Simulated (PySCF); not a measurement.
**C₂H₈BF₂N: core binding energies at several levels of theory**

Aim: compute the core binding energies of C₂H₈BF₂N (`[BH3-][NH2+]CC(F)F`) at several levels, and see how far they spread and what each costs.

Programs: PySCF 2.14.0, with density-fitted response routines of our own. Each step states its level of theory. These are calculated values for one molecule in the gas phase, unless marked as measured. Atoms are numbered from 0 throughout.

### 1 The starting structure

14 atoms, charge 0, multiplicity 1; geometry from: GFN2-xTB. The atoms were then displaced at random by about 0.01 Å, so the start is not that level's minimum.

Bonds of the start (Å): B0–N1 1.68, N1–C2 1.46, C2–C3 1.48, C3–F4 1.35, C3–F5 1.36, B0–H6 1.17, B0–H7 1.20, B0–H8 1.20, N1–H9 1.03, N1–H10 1.01, C2–H11 1.10, C2–H12 1.09, C3–H13 1.13.

### 2 Relaxing the molecule at PBE0-D3(BJ)/def2-SVP

What the job is given:

```
{"job": {"xc": "PBE0", "basis": "def2-SVP", "d3": "d3bj", "grid": 1, "shake": 0.01, "kind": "geom"}, "charge": 0, "multiplicity": 1}
B      2.035890    -0.143540    -0.107250
N      0.488490     0.424600     0.218940
C     -0.565070    -0.474690    -0.254750
C     -1.907950     0.058760     0.069480
F     -2.079600     0.234470     1.399530
F     -2.121750     1.282920    -0.492000
H      2.121570    -1.167180     0.447440
H      2.087620    -0.211000    -1.301900
H      2.743690     0.719450     0.342590
H      0.437680     0.549230     1.238990
H      0.397920     1.337680    -0.212000
H     -0.402120    -1.443950     0.238190
H     -0.470220    -0.586190    -1.335780
H     -2.773290    -0.595650    -0.259240
```

On the command line:

```
$ OMP_NUM_THREADS=1 python probes_run.py task.json out
```

One launch serves the whole session: the jobs run in the order shown.

The log of the run:

```text
step   0  E = -359.66026382  max force = 0.050563
step   1  E = -359.66298160  max force = 0.026995
step   2  E = -359.66519553  max force = 0.004976
step   3  E = -359.66554804  max force = 0.001965
step   4  E = -359.66559558  max force = 0.000544
step   5  E = -359.66563189  max force = 0.001335
step   6  E = -359.66565680  max force = 0.000902
step   7  E = -359.66566479  max force = 0.000474
step   8  E = -359.66566658  max force = 0.000292
optimisation converged
```

It took 52 s on 1 thread of Arm Neoverse V1, shared host; peak memory 0.52 GiB.

Relaxation path:

| step | energy from step 0 (eV) | largest force component (eV/Å) |
| --- | --- | --- |
| 0 | 0.0000 | 2.6001 |
| 1 | -0.0740 | 1.3881 |
| 2 | -0.1342 | 0.2559 |
| 3 | -0.1438 | 0.1010 |
| 4 | -0.1451 | 0.0280 |
| 5 | -0.1461 | 0.0686 |
| 6 | -0.1468 | 0.0464 |
| 7 | -0.1470 | 0.0244 |
| 8 | -0.1470 | 0.0150 |

Distances of close pairs at the start and the end, largest changes first:

| bond | before (Å) | after (Å) | change (Å) |
| --- | --- | --- | --- |
| B0–H6 | 1.167 | 1.226 | +0.059 |
| B0–N1 | 1.680 | 1.630 | -0.051 |
| C3–H13 | 1.134 | 1.103 | -0.031 |
| B0–H7 | 1.198 | 1.226 | +0.028 |
| C2–C3 | 1.481 | 1.507 | +0.026 |
| B0–H8 | 1.203 | 1.224 | +0.020 |
| C3–F5 | 1.364 | 1.355 | -0.009 |
| N1–H10 | 1.014 | 1.022 | +0.009 |

The next job starts from the end point, and lists it.

| at the end point | value |
| --- | --- |
| point group (found at 0.08 Å tolerance) | Cs |
| rotational constants (GHz, main isotopes) | 6.668, 1.972, 1.798 |
| dipole moment (D) | 4.78 |

### 3 Core-electron binding energies: SCAN, X2C

What the job is given:

```
{"job": {"kind": "xps"}, "charge": 0, "multiplicity": 1}
B      1.982819     0.326656     0.101196
N      0.370615     0.522341     0.235021
C     -0.413106    -0.599865    -0.274806
C     -1.891997    -0.358149    -0.112637
F     -2.176973    -0.173748     1.198474
F     -2.236512     0.779567    -0.762733
H      2.242972    -0.677863     0.754242
H      2.195589     0.188098    -1.098199
H      2.475408     1.346044     0.565184
H      0.137215     0.676744     1.218461
H      0.097053     1.375561    -0.257458
H     -0.112907    -1.507415     0.266922
H     -0.163151    -0.746835    -1.334569
H     -2.510424    -1.186542    -0.497412
```

Level: delta-SCF UKS SCAN, pcX-2 on the ionised atom, pcseg-1 elsewhere, spin-free X2C.

The log of the run:

```text
ground state, core basis on atom 0 (B), 155 functions
  cycle   1  E = -360.25800069  |g| = 6.86e-01
  cycle   2  E = -360.15737193  |g| = 1.05e+00
  cycle   3  E = -360.35794200  |g| = 1.31e-01
  cycle   4  E = -360.36152660  |g| = 3.37e-02
  cycle   5  E = -360.36178928  |g| = 8.15e-03
  cycle   6  E = -360.36179986  |g| = 3.68e-03
  cycle   7  E = -360.36180154  |g| = 1.27e-03
  cycle   8  E = -360.36180307  |g| = 2.31e-04
  E(ground) = -360.36457048 Eh
hole in B 1s of atom 0
  cycle   1  E = -352.82378016  |g| = 1.17e+00
  cycle   2  E = -352.38902222  |g| = 1.36e+00
  cycle   3  E = -353.20403589  |g| = 2.47e-01
  cycle   4  E = -353.22777252  |g| = 1.29e-01
  cycle   5  E = -353.23481317  |g| = 2.88e-02
  cycle   6  E = -353.23510018  |g| = 1.09e-02
  cycle   7  E = -353.23514339  |g| = 5.84e-03
  cycle   8  E = -353.23515870  |g| = 2.20e-03
  cycle   9  E = -353.23516023  |g| = 1.30e-03
  cycle  10  E = -353.23516193  |g| = 3.32e-04
  E(ion) = -353.23935662 Eh   <S^2> = 0.7711   hole on atom = 1.000   binding energy = 193.887 eV
ground state, core basis on atom 1 (N), 155 functions
  cycle   1  E = -360.38194541  |g| = 7.26e-02
  cycle   2  E = -360.38194705  |g| = 1.18e-02
  cycle   3  E = -360.38192857  |g| = 1.47e-02
  cycle   4  E = -360.38197575  |g| = 1.94e-03
  cycle   5  E = -360.38197855  |g| = 3.89e-04
  E(ground) = -360.38192198 Eh
hole in N 1s of atom 1
  cycle   1  E = -344.70423422  |g| = 1.86e+00
  cycle   2  E = -343.94891326  |g| = 2.14e+00
  cycle   3  E = -345.33554095  |g| = 4.10e-01
  cycle   4  E = -345.38922557  |g| = 1.14e-01
  cycle   5  E = -345.39309104  |g| = 5.60e-02
  cycle   6  E = -345.39405609  |g| = 1.56e-02
  cycle   7  E = -345.39414328  |g| = 4.97e-03
  cycle   8  E = -345.39415557  |g| = 1.22e-03
  cycle   9  E = -345.39415760  |g| = 6.10e-04
  cycle  10  E = -345.39415656  |g| = 2.38e-04
  E(ion) = -345.39399638 Eh   <S^2> = 0.7658   hole on atom = 1.000   binding energy = 407.842 eV
ground state, core basis on atom 2 (C), 155 functions
  cycle   1  E = -360.37141356  |g| = 5.71e-02
  cycle   2  E = -360.37140896  |g| = 1.47e-02
  cycle   3  E = -360.37139971  |g| = 1.60e-02
  cycle   4  E = -360.37145960  |g| = 1.26e-03
  cycle   5  E = -360.37145747  |g| = 4.09e-04
  E(ground) = -360.37327852 Eh
hole in C 1s of atom 2
  cycle   1  E = -349.04385972  |g| = 1.51e+00
  cycle   2  E = -346.60233511  |g| = 2.60e+00
  cycle   3  E = -349.42784687  |g| = 5.82e-01
  cycle   4  E = -349.55334478  |g| = 3.36e-01
  cycle   5  E = -349.59356251  |g| = 1.11e-01
  cycle   6  E = -349.59814795  |g| = 2.95e-02
  cycle   7  E = -349.59856771  |g| = 9.14e-03
  cycle   8  E = -349.59859683  |g| = 5.69e-03
  cycle   9  E = -349.59861380  |g| = 1.84e-03
  cycle  10  E = -349.59861766  |g| = 8.43e-04
  cycle  11  E = -349.59861797  |g| = 2.76e-04
  E(ion) = -349.60081724 Eh   <S^2> = 0.7714   hole on atom = 1.000   binding energy = 293.134 eV
ground state, core basis on atom 3 (C), 155 functions
  cycle   1  E = -360.37821835  |g| = 6.02e-02
  cycle   2  E = -360.37816419  |g| = 2.87e-02
  cycle   3  E = -360.37817619  |g| = 2.85e-02
  cycle   4  E = -360.37832083  |g| = 3.32e-03
  cycle   5  E = -360.37831934  |g| = 7.20e-04
  cycle   6  E = -360.37832138  |g| = 7.27e-05
  E(ground) = -360.37881328 Eh
hole in C 1s of atom 3
  cycle   1  E = -348.93588545  |g| = 1.50e+00
  cycle   2  E = -341.35561041  |g| = 3.43e+00
  cycle   3  E = -349.06361970  |g| = 9.31e-01
  cycle   4  E = -349.35538274  |g| = 5.63e-01
  cycle   5  E = -349.46540121  |g| = 1.55e-01
  cycle   6  E = -349.47197655  |g| = 6.51e-02
  cycle   7  E = -349.47411208  |g| = 1.55e-02
  cycle   8  E = -349.47421401  |g| = 7.20e-03
  cycle   9  E = -349.47423803  |g| = 1.93e-03
  cycle  10  E = -349.47424138  |g| = 1.20e-03
  cycle  11  E = -349.47424242  |g| = 6.17e-04
  cycle  12  E = -349.47424219  |g| = 3.69e-04
  E(ion) = -349.47668420 Eh   <S^2> = 0.7724   hole on atom = 1.000   binding energy = 296.662 eV
ground state, core basis on atom 4 (F), 155 functions
  cycle   1  E = -360.41388925  |g| = 1.18e-01
  cycle   2  E = -360.41353959  |g| = 6.35e-02
  cycle   3  E = -360.41353379  |g| = 6.44e-02
  cycle   4  E = -360.41408637  |g| = 4.73e-03
  cycle   5  E = -360.41409193  |g| = 7.75e-04
  cycle   6  E = -360.41409290  |g| = 2.92e-04
  E(ground) = -360.41729233 Eh
hole in F 1s of atom 4
  cycle   1  E = -334.01334056  |g| = 2.58e+00
  cycle   2  E = -332.15241525  |g| = 2.57e+00
  cycle   3  E = -334.30762049  |g| = 1.04e+00
  cycle   4  E = -334.86582908  |g| = 3.04e-01
  cycle   5  E = -334.88358202  |g| = 1.96e-01
  cycle   6  E = -334.89488214  |g| = 7.20e-02
  cycle   7  E = -334.89671513  |g| = 9.18e-03
  cycle   8  E = -334.89674156  |g| = 5.87e-03
  cycle   9  E = -334.89675554  |g| = 9.67e-04
  cycle  10  E = -334.89675622  |g| = 3.88e-04
  E(ion) = -334.90621310 Eh   <S^2> = 0.7572   hole on atom = 1.000   binding energy = 694.192 eV
```

Wall time 40 s (1 thread of Arm Neoverse V1, shared host); peak memory 0.55 GiB.

Binding energies by hole, beside the orbital energy of the ground state; the difference holds orbital relaxation and, for a density functional, its self-interaction error:

| hole | stands for | environment | ΔSCF (eV) | −ε (eV) | ⟨S²⟩ |
| --- | --- | --- | --- | --- | --- |
| B1s on B0 | B0 | boron bonded to N, 3 H | 193.89 | 178.2 | 0.771 |
| N1s on N1 | N1 | donor nitrogen of a Lewis adduct | 407.84 | 388.5 | 0.766 |
| C1s on C2 | C2 | sp3 CH2 bonded to N | 293.13 | 275.9 | 0.771 |
| C1s on C3 | C3 | sp3 CH bonded to 2 F | 296.66 | 279.0 | 0.772 |
| F1s on F4 | F4, F5 | fluorine of a CF2 group | 694.19 | 668.0 | 0.757 |

Each hole run stands for the others of its class of like atoms.

### 4 X-ray photoelectron lines: B3LYP, X2C

The job, as its differences from that of step 3:

```diff
@@ -1,2 +1,2 @@
-{"job": {"kind": "xps"}, "charge": 0, "multiplicity": 1}
+{"job": {"kind": "xps", "xc": "B3LYP"}, "charge": 0, "multiplicity": 1}
 B      1.982819     0.326656     0.101196
```

With the program's defaults for keys left out, this is: delta-SCF UKS B3LYP, pcX-2 on the ionised atom, pcseg-1 elsewhere, spin-free X2C.

The log of the run:

```text
ground state, core basis on atom 0 (B), 155 functions
  cycle   1  E = -360.39181525  |g| = 7.01e-01
  cycle   2  E = -360.31765648  |g| = 1.00e+00
  cycle   3  E = -360.49593097  |g| = 9.23e-02
  cycle   4  E = -360.49771284  |g| = 3.12e-02
  cycle   5  E = -360.49795216  |g| = 4.58e-03
  cycle   6  E = -360.49795685  |g| = 1.69e-03
  cycle   7  E = -360.49795721  |g| = 3.66e-04
  E(ground) = -360.49787925 Eh
hole in B 1s of atom 0
  cycle   1  E = -352.94328874  |g| = 1.17e+00
  cycle   2  E = -352.68896144  |g| = 1.23e+00
  cycle   3  E = -353.33723159  |g| = 2.23e-01
  cycle   4  E = -353.35662939  |g| = 1.13e-01
  cycle   5  E = -353.36187587  |g| = 1.76e-02
  cycle   6  E = -353.36201250  |g| = 5.35e-03
  cycle   7  E = -353.36202520  |g| = 1.36e-03
  cycle   8  E = -353.36202749  |g| = 6.80e-04
  cycle   9  E = -353.36202778  |g| = 4.00e-04
  E(ion) = -353.36198582 Eh   <S^2> = 0.7594   hole on atom = 1.000   binding energy = 194.178 eV
ground state, core basis on atom 1 (N), 155 functions
  cycle   1  E = -360.51364065  |g| = 5.51e-02
  cycle   2  E = -360.51355259  |g| = 3.09e-02
  cycle   3  E = -360.51365766  |g| = 2.23e-02
  cycle   4  E = -360.51375534  |g| = 1.85e-03
  cycle   5  E = -360.51375590  |g| = 1.39e-04
  E(ground) = -360.51401964 Eh
hole in N 1s of atom 1
  cycle   1  E = -344.84761032  |g| = 1.87e+00
  cycle   2  E = -344.28426939  |g| = 2.05e+00
  cycle   3  E = -345.49532765  |g| = 3.17e-01
  cycle   4  E = -345.52800336  |g| = 6.51e-02
  cycle   5  E = -345.52952021  |g| = 2.16e-02
  cycle   6  E = -345.52969353  |g| = 4.65e-03
  cycle   7  E = -345.52970166  |g| = 2.46e-03
  cycle   8  E = -345.52970417  |g| = 6.23e-04
  cycle   9  E = -345.52970446  |g| = 2.58e-04
  E(ion) = -345.52998889 Eh   <S^2> = 0.7590   hole on atom = 1.000   binding energy = 407.736 eV
ground state, core basis on atom 2 (C), 155 functions
  cycle   1  E = -360.50474993  |g| = 4.70e-02
  cycle   2  E = -360.50465374  |g| = 3.31e-02
  cycle   3  E = -360.50482060  |g| = 1.62e-02
  cycle   4  E = -360.50487334  |g| = 2.22e-03
  cycle   5  E = -360.50487438  |g| = 1.93e-04
  E(ground) = -360.50493314 Eh
hole in C 1s of atom 2
  cycle   1  E = -349.18190602  |g| = 1.52e+00
  cycle   2  E = -347.75041386  |g| = 2.26e+00
  cycle   3  E = -349.63821324  |g| = 4.35e-01
  cycle   4  E = -349.70458615  |g| = 2.52e-01
  cycle   5  E = -349.72759707  |g| = 6.60e-02
  cycle   6  E = -349.72926467  |g| = 1.47e-02
  cycle   7  E = -349.72938010  |g| = 3.54e-03
  cycle   8  E = -349.72938488  |g| = 2.06e-03
  cycle   9  E = -349.72938762  |g| = 6.00e-04
  cycle  10  E = -349.72938760  |g| = 2.29e-04
  E(ion) = -349.72949851 Eh   <S^2> = 0.7604   hole on atom = 1.000   binding energy = 293.215 eV
ground state, core basis on atom 3 (C), 155 functions
  cycle   1  E = -360.51087140  |g| = 4.96e-02
  cycle   2  E = -360.51077015  |g| = 3.87e-02
  cycle   3  E = -360.51098672  |g| = 1.66e-02
  cycle   4  E = -360.51102914  |g| = 3.36e-03
  cycle   5  E = -360.51103287  |g| = 2.91e-04
  E(ground) = -360.51072126 Eh
hole in C 1s of atom 3
  cycle   1  E = -349.07262251  |g| = 1.50e+00
  cycle   2  E = -341.71114095  |g| = 3.40e+00
  cycle   3  E = -349.24748858  |g| = 8.63e-01
  cycle   4  E = -349.51553643  |g| = 4.82e-01
  cycle   5  E = -349.59818452  |g| = 1.36e-01
  cycle   6  E = -349.60399897  |g| = 5.07e-02
  cycle   7  E = -349.60531110  |g| = 1.09e-02
  cycle   8  E = -349.60535854  |g| = 4.63e-03
  cycle   9  E = -349.60536863  |g| = 1.07e-03
  cycle  10  E = -349.60536958  |g| = 5.74e-04
  cycle  11  E = -349.60536967  |g| = 2.42e-04
  E(ion) = -349.60510217 Eh   <S^2> = 0.7615   hole on atom = 1.000   binding energy = 296.757 eV
ground state, core basis on atom 4 (F), 155 functions
  cycle   1  E = -360.55295787  |g| = 8.51e-02
  cycle   2  E = -360.55269369  |g| = 5.78e-02
  cycle   3  E = -360.55296265  |g| = 3.76e-02
  cycle   4  E = -360.55315547  |g| = 1.76e-03
  cycle   5  E = -360.55315612  |g| = 7.45e-04
  cycle   6  E = -360.55315583  |g| = 4.96e-05
  E(ground) = -360.55311488 Eh
hole in F 1s of atom 4
  cycle   1  E = -334.16270233  |g| = 2.60e+00
  cycle   2  E = -332.36648507  |g| = 2.58e+00
  cycle   3  E = -334.53953443  |g| = 9.79e-01
  cycle   4  E = -335.02811426  |g| = 2.78e-01
  cycle   5  E = -335.04561190  |g| = 1.57e-01
  cycle   6  E = -335.05292169  |g| = 5.67e-02
  cycle   7  E = -335.05402733  |g| = 5.98e-03
  cycle   8  E = -335.05403882  |g| = 3.57e-03
  cycle   9  E = -335.05404380  |g| = 5.38e-04
  cycle  10  E = -335.05404413  |g| = 1.42e-04
  E(ion) = -335.05373094 Eh   <S^2> = 0.7548   hole on atom = 1.000   binding energy = 693.874 eV
```

Wall time 45 s (1 thread of Arm Neoverse V1, shared host); peak memory 0.61 GiB.

Binding energies by hole, beside the orbital energy of the ground state; the difference holds orbital relaxation and, for a density functional, its self-interaction error:

| hole | stands for | environment | ΔSCF (eV) | −ε (eV) | ⟨S²⟩ |
| --- | --- | --- | --- | --- | --- |
| B1s on B0 | B0 | boron bonded to N, 3 H | 194.18 | 181.9 | 0.759 |
| N1s on N1 | N1 | donor nitrogen of a Lewis adduct | 407.74 | 392.2 | 0.759 |
| C1s on C2 | C2 | sp3 CH2 bonded to N | 293.21 | 279.2 | 0.760 |
| C1s on C3 | C3 | sp3 CH bonded to 2 F | 296.76 | 282.4 | 0.761 |
| F1s on F4 | F4, F5 | fluorine of a CF2 group | 693.87 | 673.4 | 0.755 |

Each hole run stands for the others of its class of like atoms.

### 5 Core-electron binding energies: PBE0, X2C

The job, as its differences from that of step 4:

```diff
@@ -1,2 +1,2 @@
-{"job": {"kind": "xps", "xc": "B3LYP"}, "charge": 0, "multiplicity": 1}
+{"job": {"kind": "xps", "xc": "PBE0"}, "charge": 0, "multiplicity": 1}
 B      1.982819     0.326656     0.101196
```

Level: delta-SCF UKS PBE0, pcX-2 on the ionised atom, pcseg-1 elsewhere, spin-free X2C.

The log of the run:

```text
ground state, core basis on atom 0 (B), 155 functions
  cycle   1  E = -359.99680939  |g| = 6.74e-01
  cycle   2  E = -359.95105461  |g| = 8.95e-01
  cycle   3  E = -360.09471772  |g| = 8.27e-02
  cycle   4  E = -360.09610598  |g| = 2.77e-02
  cycle   5  E = -360.09628581  |g| = 4.03e-03
  cycle   6  E = -360.09628906  |g| = 1.66e-03
  cycle   7  E = -360.09629068  |g| = 3.61e-04
  E(ground) = -360.09615813 Eh
hole in B 1s of atom 0
  cycle   1  E = -352.56886815  |g| = 1.17e+00
  cycle   2  E = -352.41606194  |g| = 1.13e+00
  cycle   3  E = -352.96432524  |g| = 2.11e-01
  cycle   4  E = -352.98272206  |g| = 9.57e-02
  cycle   5  E = -352.98648398  |g| = 1.54e-02
  cycle   6  E = -352.98659141  |g| = 4.66e-03
  cycle   7  E = -352.98660354  |g| = 1.45e-03
  cycle   8  E = -352.98660687  |g| = 6.96e-04
  cycle   9  E = -352.98660689  |g| = 4.02e-04
  E(ion) = -352.98650940 Eh   <S^2> = 0.7640   hole on atom = 1.000   binding energy = 193.463 eV
ground state, core basis on atom 1 (N), 155 functions
  cycle   1  E = -360.11361859  |g| = 7.35e-02
  cycle   2  E = -360.11357853  |g| = 2.43e-02
  cycle   3  E = -360.11357232  |g| = 2.51e-02
  cycle   4  E = -360.11369745  |g| = 8.87e-04
  cycle   5  E = -360.11369676  |g| = 1.39e-04
  E(ground) = -360.11388736 Eh
hole in N 1s of atom 1
  cycle   1  E = -344.46165574  |g| = 1.87e+00
  cycle   2  E = -344.03806389  |g| = 1.93e+00
  cycle   3  E = -345.11394284  |g| = 3.00e-01
  cycle   4  E = -345.14363145  |g| = 5.46e-02
  cycle   5  E = -345.14475283  |g| = 1.59e-02
  cycle   6  E = -345.14486226  |g| = 2.83e-03
  cycle   7  E = -345.14486764  |g| = 1.46e-03
  cycle   8  E = -345.14486916  |g| = 8.31e-04
  cycle   9  E = -345.14486947  |g| = 2.36e-04
  E(ion) = -345.14509684 Eh   <S^2> = 0.7612   hole on atom = 1.000   binding energy = 407.322 eV
ground state, core basis on atom 2 (C), 155 functions
  cycle   1  E = -360.10462816  |g| = 6.27e-02
  cycle   2  E = -360.10454482  |g| = 3.35e-02
  cycle   3  E = -360.10467008  |g| = 2.22e-02
  cycle   4  E = -360.10477030  |g| = 1.73e-03
  cycle   5  E = -360.10477101  |g| = 1.83e-04
  E(ground) = -360.10480422 Eh
hole in C 1s of atom 2
  cycle   1  E = -348.80346006  |g| = 1.52e+00
  cycle   2  E = -347.83159560  |g| = 2.00e+00
  cycle   3  E = -349.28133157  |g| = 3.82e-01
  cycle   4  E = -349.33500138  |g| = 1.93e-01
  cycle   5  E = -349.34829403  |g| = 5.31e-02
  cycle   6  E = -349.34933434  |g| = 1.10e-02
  cycle   7  E = -349.34939950  |g| = 3.20e-03
  cycle   8  E = -349.34940509  |g| = 1.82e-03
  cycle   9  E = -349.34940720  |g| = 5.90e-04
  cycle  10  E = -349.34940799  |g| = 1.83e-04
  E(ion) = -349.34949367 Eh   <S^2> = 0.7636   hole on atom = 1.000   binding energy = 292.667 eV
ground state, core basis on atom 3 (C), 155 functions
  cycle   1  E = -360.11124585  |g| = 6.38e-02
  cycle   2  E = -360.11120330  |g| = 3.31e-02
  cycle   3  E = -360.11132000  |g| = 2.19e-02
  cycle   4  E = -360.11140075  |g| = 3.11e-03
  cycle   5  E = -360.11140211  |g| = 2.61e-04
  E(ground) = -360.11104256 Eh
hole in C 1s of atom 3
  cycle   1  E = -348.69568316  |g| = 1.51e+00
  cycle   2  E = -341.57936143  |g| = 3.29e+00
  cycle   3  E = -348.87660088  |g| = 8.48e-01
  cycle   4  E = -349.14438924  |g| = 4.50e-01
  cycle   5  E = -349.21894725  |g| = 1.37e-01
  cycle   6  E = -349.22539564  |g| = 4.60e-02
  cycle   7  E = -349.22646864  |g| = 1.00e-02
  cycle   8  E = -349.22651189  |g| = 4.28e-03
  cycle   9  E = -349.22652068  |g| = 1.18e-03
  cycle  10  E = -349.22652215  |g| = 6.32e-04
  cycle  11  E = -349.22652240  |g| = 2.85e-04
  E(ion) = -349.22621113 Eh   <S^2> = 0.7656   hole on atom = 1.000   binding energy = 296.191 eV
ground state, core basis on atom 4 (F), 155 functions
  cycle   1  E = -360.15271094  |g| = 1.12e-01
  cycle   2  E = -360.15251561  |g| = 5.30e-02
  cycle   3  E = -360.15260806  |g| = 4.72e-02
  cycle   4  E = -360.15291694  |g| = 1.58e-03
  cycle   5  E = -360.15291763  |g| = 6.48e-04
  cycle   6  E = -360.15291828  |g| = 8.43e-05
  E(ground) = -360.15280649 Eh
hole in F 1s of atom 4
  cycle   1  E = -333.78072550  |g| = 2.60e+00
  cycle   2  E = -332.10140729  |g| = 2.48e+00
  cycle   3  E = -334.18646604  |g| = 9.57e-01
  cycle   4  E = -334.65168793  |g| = 2.59e-01
  cycle   5  E = -334.66821911  |g| = 1.41e-01
  cycle   6  E = -334.67429542  |g| = 5.04e-02
  cycle   7  E = -334.67516655  |g| = 5.55e-03
  cycle   8  E = -334.67517765  |g| = 2.89e-03
  cycle   9  E = -334.67518078  |g| = 5.10e-04
  cycle  10  E = -334.67518069  |g| = 1.37e-04
  E(ion) = -334.67483171 Eh   <S^2> = 0.7554   hole on atom = 1.000   binding energy = 693.291 eV
```

It took 44 s on 1 thread of Arm Neoverse V1, shared host; peak memory 0.61 GiB.

The holes in one table. −ε is the ground-state orbital energy:

| hole | stands for | environment | ΔSCF (eV) | −ε (eV) | ⟨S²⟩ |
| --- | --- | --- | --- | --- | --- |
| B1s on B0 | B0 | boron bonded to N, 3 H | 193.46 | 182.7 | 0.764 |
| N1s on N1 | N1 | donor nitrogen of a Lewis adduct | 407.32 | 394.0 | 0.761 |
| C1s on C2 | C2 | sp3 CH2 bonded to N | 292.67 | 280.5 | 0.764 |
| C1s on C3 | C3 | sp3 CH bonded to 2 F | 296.19 | 283.7 | 0.766 |
| F1s on F4 | F4, F5 | fluorine of a CF2 group | 693.29 | 675.8 | 0.755 |

Each hole run stands for the others of its class of like atoms.

(Part 1 of 3 ends here.)
